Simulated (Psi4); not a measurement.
# wB97M-V/cc-pVDZ (sweep point 1) run of H2 (hydrogen)

Aim: the vertical singlet–triplet gap of H2 (hydrogen) at wB97M-V/cc-pVDZ (sweep point 1), from 2 runs. 

The results are computed with Psi4 1.11.

## Step 1: The molecule

The species is H2 (2 atoms), meant as a singlet with charge 0. As SMILES, `[H][H]`. Geometry: relaxed at PBE0-D4/def2-TZVP.

Bond lengths: H1–H2 0.746 Å.

## Step 2: A single-point energy at wB97M-V/cc-pVDZ (sweep point 1)

Contents of calc.dat:

```
memory 1.6 GB

molecule {
  0 1
  H      0.60338955    -0.18746083     0.31274967
  H     -0.60338955     0.18746083    -0.31274967
  units bohr
  symmetry c1
}

set reference rks
set puream true
set scf_type pk
set dft_radial_points 99
set dft_spherical_points 590

energy('wb97m-v/cc-pVDZ')
```

The run is started by

```
psi4 calc.dat calc.out -n 1
```

calc.out:

```text
[...]
  Running in c1 symmetry.
[...]
  Nuclear repulsion =    0.709214244738328
[...]
  Multiplicity = 1
[...]
  Nalpha       = 1
  Nbeta        = 1
[...]
    Number of basis functions: 10
[...]
   @RKS iter   1:    -1.15307256934526   -2.54801e-01   3.04126e-03 ADIIS/DIIS
[...]
   @RKS iter   4:    -1.15352518046488   -1.23701e-08   1.24097e-09 DIIS
[...]
    Orbital Energies [Eh]
    ---------------------
    Doubly Occupied:
       1A     -0.525274
    Virtual:
       2A      0.154390     3A      0.412794     4A      0.771597
       5A      1.133151     6A      1.133151     7A      1.754789
       8A      1.859509     9A      1.859509    10A      3.213095
    Final Occupation by Irrep:
              A
    DOCC [     1 ]
    NA   [     1 ]
[...]
  @RKS Final Energy:    -1.15352518046488
   => Energetics <=
    Nuclear Repulsion Energy =              0.7092142447383283
    One-Electron Energy =                  -2.4941231329707669
    Two-Electron Energy =                   0.9614309215738109
    DFT Exchange-Correlation Energy =      -0.3389574613034406
    Empirical Dispersion Energy =           0.0000000000000000
    VV10 Nonlocal Energy =                  0.0089102474971859
    Total Energy =                         -1.1535251804648825
[...]
 Multipole Moments:
 ------------------------------------------------------------------------------------
     Multipole            Electronic (a.u.)      Nuclear  (a.u.)        Total (a.u.)
 ------------------------------------------------------------------------------------
 L = 1.  Multiply by 2.5417464519 to convert [e a0] to [Debye]
 Dipole X            :         -0.0000000            0.0000000           -0.0000000
 Dipole Y            :          0.0000000            0.0000000            0.0000000
 Dipole Z            :         -0.0000000            0.0000000           -0.0000000
 Magnitude           :                                                    0.0000000
[...]
```

Wall time 9.3 s (1 thread of Intel Xeon Platinum 8259CL at 2.50GHz (Skylake/Cascade Lake), shared host); peak memory 0.29 GiB.

## Step 3: The triplet at the same level

Contents of input.in:

```
memory 1.6 GB

molecule geom {
  0 3
  H      0.60338955    -0.18746083     0.31274967
  H     -0.60338955     0.18746083    -0.31274967
  units bohr
  symmetry c1
}

set globals {
  basis                cc-pVDZ
  reference            uks
  puream               true
  scf_type             pk
  dft_radial_points    99
  dft_spherical_points 590
  maxiter              150
}

e_tot, wfn = energy('wb97m-v', return_wfn=True)
print_variables()
```

The run is started by

```
psi4 -n 1 input.in input.out
```

input.out:

```text
[...]
  Running in c1 symmetry.
[...]
  Nuclear repulsion =    0.709214244738328
[...]
  Multiplicity = 3
[...]
  Nalpha       = 2
  Nbeta        = 0
[...]
    Number of basis functions: 10
[...]
   @UKS iter   1:    -0.74667062264416    1.51601e-01   1.09679e-02 DIIS/ADIIS
[...]
   @UKS iter   5:    -0.76033883551584   -4.13143e-09   1.64859e-07 DIIS
[...]
   @S^2 Observed:                2.000000000E+00
[...]
    Orbital Energies [Eh]
    ---------------------
    Alpha Occupied:
       1A     -0.734347     2A     -0.164823
    Alpha Virtual:
       3A      0.296732     4A      0.602203     5A      0.936284
       6A      0.936284     7A      1.533884     8A      1.654379
       9A      1.654379    10A      2.909210
    Beta Occupied:
    Beta Virtual:
[...]
  @UKS Final Energy:    -0.76033883551584
   => Energetics <=
    Nuclear Repulsion Energy =              0.7092142447383283
    One-Electron Energy =                  -1.8603570104499454
    Two-Electron Energy =                   0.6888133999531791
    DFT Exchange-Correlation Energy =      -0.3067957988521519
    Empirical Dispersion Energy =           0.0000000000000000
    VV10 Nonlocal Energy =                  0.0087863290947487
    Total Energy =                         -0.7603388355158411
[...]
 Multipole Moments:
 ------------------------------------------------------------------------------------
     Multipole            Electronic (a.u.)      Nuclear  (a.u.)        Total (a.u.)
 ------------------------------------------------------------------------------------
 L = 1.  Multiply by 2.5417464519 to convert [e a0] to [Debye]
 Dipole X            :          0.0000000            0.0000000            0.0000000
 Dipole Y            :          0.0000000            0.0000000            0.0000000
 Dipole Z            :          0.0000000            0.0000000            0.0000000
 Magnitude           :                                                    0.0000000
[...]
```

It took 9.9 s on 1 thread of Intel Xeon Platinum 8259CL at 2.50GHz (Skylake/Cascade Lake), shared host; peak memory 0.29 GiB.

## Step 4: What came out

Level: wB97M-V/cc-pVDZ (sweep point 1).

| quantity | value |
| --- | --- |
| singlet: total energy | -1.15353 Eh |
| singlet: dipole moment | 0.00 D |
| singlet: HOMO energy | -14.29 eV |
| singlet: LUMO energy | 4.20 eV |
| singlet: HOMO–LUMO gap | 18.49 eV |
| triplet: total energy | -0.76034 Eh |
| triplet: dipole moment | 0.00 D |
| triplet: HOMO energy (highest over α and β) | -4.49 eV |
| triplet: ⟨S²⟩ | 2.000 |
| vertical energy of the triplet above the singlet | 10.699 eV |

**Reading.** At this shape the triplet lies 10.70 eV (1032 kJ/mol) above the singlet.
